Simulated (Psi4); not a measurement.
# WSOF2 (SMILES [O]=[W]([F])([F])=[S]): a chain of runs, part 3 of 3

Psi4 1.11. Earlier steps stand in the parts before.

## (5) The energy at MP2/def2-QZVPP (density fitting, core potential, density fitting for correlation) (run 10)

input.in

```
memory 4400 MB

molecule {
  0 1
  O     -0.782922    -0.413882     1.506402
  W     -0.018698    -0.044679     0.048128
  F      1.774712    -0.452293     0.201231
  F     -0.868746    -0.957373    -1.312140
  S     -0.232390     2.039792    -0.274073
  symmetry c1
}

set {
  scf_type df
  num_frozen_docc 8
}

energy("mp2/def2-QZVPP")
```

Run with:

```bash
$ psi4 -n 2 input.in input.out
```

input.out, shortened:

```text
[...]
    !!!  WARNING: ECP capability is in beta. Please check occupations closely.  !!!
[...]
  Running in c1 symmetry.
[...]
  Nuclear repulsion =  272.808338019856478
[...]
  Multiplicity = 1
[...]
  Nalpha       = 28
  Nbeta        = 28
[...]
    Number of basis functions: 322
[...]
   @DF-RHF iter   1:  -737.43259233261631   -1.23002e+00   3.61741e-03 DIIS/ADIIS
[...]
   @DF-RHF iter  17:  -737.99666981116980   -3.12639e-11   6.24472e-09 DIIS
[...]
  @DF-RHF Final Energy:  -737.99666981116980
   => Energetics <=
    Nuclear Repulsion Energy =            272.8083380198564782
    One-Electron Energy =               -1587.4738751528957437
    Two-Electron Energy =                 576.6688673218695840
    Total Energy =                       -737.9966698111697951
[...]
```

Wall time 14 s (2 threads of Intel Xeon Platinum 8259CL at 2.50GHz (Skylake/Cascade Lake), shared host); peak memory 1 GiB.

## (6) Overview of the runs

| run | level | geom maxiter | max force g convergence | energy (Eh) | dipole moment (D) | HOMO energy (eV) | LUMO energy (eV) | wall time |
| --- | --- | --- | --- | --- | --- | --- | --- | --- |
| 1 | PBE-D4/def2-SVP (density fitting, core potential) | 60 | 0.0005 | -739.702446 | 1.33 | -7.06 | -3.82 | 38 s |
| 2 | PBE0-D4/def2-TZVP (density fitting, core potential) | 50 | 0.0002 | -740.137044 | 1.18 | -8.35 | -3.02 | 65 s |
| 3 | PBE0-D4/def2-TZVP (density fitting, core potential) | – | – | -740.137044 | 1.18 | – | – | 4.9 min |
| 4 | PBE-D4/def2-TZVPP (density fitting, core potential) | – | – | -740.200087 | 1.23 | -7.06 | -3.69 | 17 s |
| 5 | r2SCAN-D4/def2-TZVPP (density fitting, core potential) | – | – | -740.474643 | 1.28 | -7.38 | -3.67 | 27 s |
| 6 | B3LYP-D4/def2-TZVPP (density fitting, core potential) | – | – | -740.608733 | 1.20 | -8.09 | -3.20 | 17 s |
| 7 | PBE0-D4/def2-TZVPP (density fitting, core potential) | – | – | -740.144716 | 1.22 | -8.33 | -2.98 | 15 s |
| 8 | wB97M-V/def2-TZVPP (density fitting, core potential) | – | – | -740.375801 | 1.27 | -10.47 | -0.89 | 31 s |
| 9 | CCSD(T)/def2-TZVPP (density fitting, core potential, density fitting for correlation) | – | – | -739.410445 | – | -11.14 | 0.48 | 8.5 min |
| 10 | MP2/def2-QZVPP (density fitting, core potential, density fitting for correlation) | – | – | -739.559633 | – | -11.13 | 0.46 | 14 s |

## (7) What came out

This closing draws on all 3 parts.

| quantity | value |
| --- | --- |
| run 10, MP2/def2-QZVPP: total energy | -739.55963 Eh |
| run 10, MP2/def2-QZVPP: HOMO energy (Hartree–Fock orbitals) | -11.13 eV |
| run 10, MP2/def2-QZVPP: LUMO energy (Hartree–Fock orbitals) | 0.46 eV |
| run 10, MP2/def2-QZVPP: HOMO–LUMO gap (Hartree–Fock orbitals) | 11.59 eV |
| run 10, MP2/def2-QZVPP: correlation energy (8 core orbitals frozen) | -1563.0 mEh |

Over runs 3, 4, 5, 6, 7, 8 the dipole moment (its size) runs from 1.18 D (PBE0-D4/def2-TZVP) to 1.28 D (r2SCAN-D4/def2-TZVPP). The two ends differ in method and basis. Over runs 4, 5, 6, 7, 8 the HOMO–LUMO gap runs from 3.37 eV (PBE-D4/def2-TZVPP) to 9.59 eV (wB97M-V/def2-TZVPP). Totals of different functionals can't be ranked against each other. All runs together took 17 min, the longest 8.5 min.
